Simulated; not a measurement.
**BHLYP/def2-TZVPPD (core potential) run of H2Te (hydrogen telluride)**

Aim: the electronic atomisation energy of H2Te (hydrogen telluride) at BHLYP/def2-TZVPPD (core potential), from 3 runs. 

The calculation is run with an electronic-structure code.

24 further runs of the same task are left out: 24 set aside as unsound or not needed.

### Step 1. The molecule

H2Te has 3 atoms, charge 0, and is taken as a singlet. As SMILES, `[TeH2]`. The shape is that of a PBE0-D4/def2-TZVP optimisation.

Bond lengths: Te1–H2 1.656 Å, Te1–H3 1.656 Å. Angles: H2–Te1–H3 90.4°.

### Step 2. A single-point energy at BHLYP/def2-TZVPPD (core potential)

The input, input.yaml:

```yaml
crystal:
  periodic: [false, false, false]
  atoms:
    - {symbol: Te, position_ang: [0.579000, -0.464000, 0.259000]}
    - {symbol: H, position_ang: [0.251700, 1.159200, 0.266100]}
    - {symbol: H, position_ang: [-0.841600, -0.760100, -0.538300]}
basis:
  gaussian:
    orbitals: def2-TZVPPD.json
total_charge: 0
hamiltonian:
  xc: {name: BHLYP}
accuracy: high
output: {orbitals: {seedname: orbitals}}
```

The basis set def2-TZVPPD is read from a file made from the Basis Set Exchange's data (not shown).

Started as:

```
$ dft run input.yaml --threads 1 --pin off --max-ram 3480MiB --events-out events.jsonl --progress --plain --runs-dir runs
```

Log:

```text
Warning: RAYON_NUM_THREADS=1 ignored (pool sized by the plan → 1); use --threads N
Functional definition: BHLYP
  name "BHLYP"
  parameter a = 0.5
  exchange = (1 - a)*b88_x + a*exact_x
  correlation = lyp_c
1626 factors; integrals over basis functions are off by at most 2.8e-9 eV
mean field evaluation 1: about -7323.9077 eV, gradient 4.8e0 eV
mean field evaluation 2: about -7323.9945 eV, gradient 2.6e0 eV
mean field evaluation 4: about -7324.0069 eV, gradient 6.6e-1 eV
mean field evaluation 8: about -7324.0107 eV, gradient 1.1e-2 eV
mean field evaluation 16: about -7324.0107 eV, gradient 1.6e-6 eV
mean field -7324.01070893 eV, -269.1524291602 hartree, gradient 2.1e-8 eV, S^2 0.000000; 0 other end points of the search recorded, 0 dependent functions left out
reference -7324.01073052 eV, -269.1524299537 hartree; 13, 13 occupied and 80, 80 virtual orbitals, 1626 factors
Total energy: -7324.01073052 eV, -269.1524299537 hartree
```

Wall time 5.7 s (1 thread of Arm Neoverse V1, shared host); peak memory 0.22 GiB.

### Step 3. The H atom, same level

The input, molecule.yaml:

```yaml
crystal:
  periodic: [false, false, false]
  atoms:
    - symbol: H
      position_ang: [0.000000, 0.000000, 0.000000]
basis:
  gaussian:
    orbitals: def2-TZVPPD.json
magnetization:
  spin_polarized: true
  initial_magnetization: 1
hamiltonian:
  xc: {name: BHLYP}
accuracy: high
```

The basis set def2-TZVPPD is read from a file made from the Basis Set Exchange's data (not shown).

Started as:

```
$ dft run molecule.yaml --threads 1 --pin off --max-ram 3480MiB --events-out events.jsonl --progress --plain --runs-dir runs
```

Log:

```text
Warning: RAYON_NUM_THREADS=1 ignored (pool sized by the plan → 1); use --threads N
Functional definition: BHLYP
  name "BHLYP"
  parameter a = 0.5
  exchange = (1 - a)*b88_x + a*exact_x
  correlation = lyp_c
117 factors; integrals over basis functions are off by at most 2.6e-9 eV
mean field evaluation 1: about -13.5550 eV, gradient 8.5e-1 eV
mean field evaluation 2: about -13.5657 eV, gradient 1.6e-1 eV
mean field evaluation 4: about -13.5661 eV, gradient 3.4e-3 eV
mean field evaluation 8: about -13.5661 eV, gradient 1.7e-8 eV
mean field -13.56607343 eV, -0.4985440032 hartree, gradient 1.9e-8 eV, S^2 0.750000; 0 other end points of the search recorded, 0 dependent functions left out
reference -13.56608916 eV, -0.4985445813 hartree; 1, 0 occupied and 16, 17 virtual orbitals, 117 factors
Total energy: -13.56608916 eV, -0.4985445813 hartree
```

Run time: 0.16 s. Hardware: 1 thread of Arm Neoverse V1, shared host.

### Step 4. The Te atom, same level

The input, input.yaml:

```yaml
basis:
  gaussian:
    orbitals: def2-TZVPPD.json
crystal:
  periodic: [false, false, false]
  atoms:
    - symbol: Te
      position_ang: [0.000000, 0.000000, 0.000000]
magnetization:
  spin_polarized: true
  initial_magnetization: 2
hamiltonian:
  xc: {name: BHLYP}
accuracy: high
```

The basis set def2-TZVPPD is read from a file made from the Basis Set Exchange's data (not shown).

Started as:

```
$ dft run input.yaml --threads 1 --pin off --max-ram 3480MiB --events-out events.jsonl --progress --plain --runs-dir runs
```

Log:

```text
Warning: RAYON_NUM_THREADS=1 ignored (pool sized by the plan → 1); use --threads N
Functional definition: BHLYP
  name "BHLYP"
  parameter a = 0.5
  exchange = (1 - a)*b88_x + a*exact_x
  correlation = lyp_c
594 factors; integrals over basis functions are off by at most 2.7e-9 eV
mean field evaluation 1: about -7290.7737 eV, gradient 3.6e0 eV
mean field evaluation 2: about -7290.8580 eV, gradient 9.6e-1 eV
mean field evaluation 4: about -7290.8666 eV, gradient 4.6e-1 eV
mean field evaluation 8: about -7290.8678 eV, gradient 1.3e-3 eV
mean field evaluation 16: about -7290.8678 eV, gradient 1.1e-7 eV
mean field -7290.86784006 eV, -267.9344511945 hartree, gradient 1.1e-8 eV, S^2 2.004111; 0 other end points of the search recorded, 0 dependent functions left out
reference -7290.86785625 eV, -267.9344517896 hartree; 13, 11 occupied and 46, 48 virtual orbitals, 594 factors
Total energy: -7290.86785625 eV, -267.9344517896 hartree
```

Run time: 3.3 s. Hardware: 1 thread of Arm Neoverse V1, shared host; peak memory 0.14 GiB.

### Step 5. Outcome

At BHLYP/def2-TZVPPD (core potential):

| quantity | value |
| --- | --- |
| molecule: total energy | -269.15243 Eh |
| molecule: HOMO energy | -7.48 eV |
| molecule: LUMO energy | 0.02 eV |
| molecule: HOMO–LUMO gap | 7.50 eV |
| H atom: total energy | -0.49854 Eh |
| H atom: ⟨S²⟩ | 0.750 |
| Te atom: total energy | -267.93445 Eh |
| Te atom: ⟨S²⟩ | 2.004 |
| electronic atomisation energy | 6.011 eV |

**Reading.** Taking the molecule apart into free atoms costs 6.01 eV (139 kcal/mol), before zero-point energy and without spin-orbit coupling.
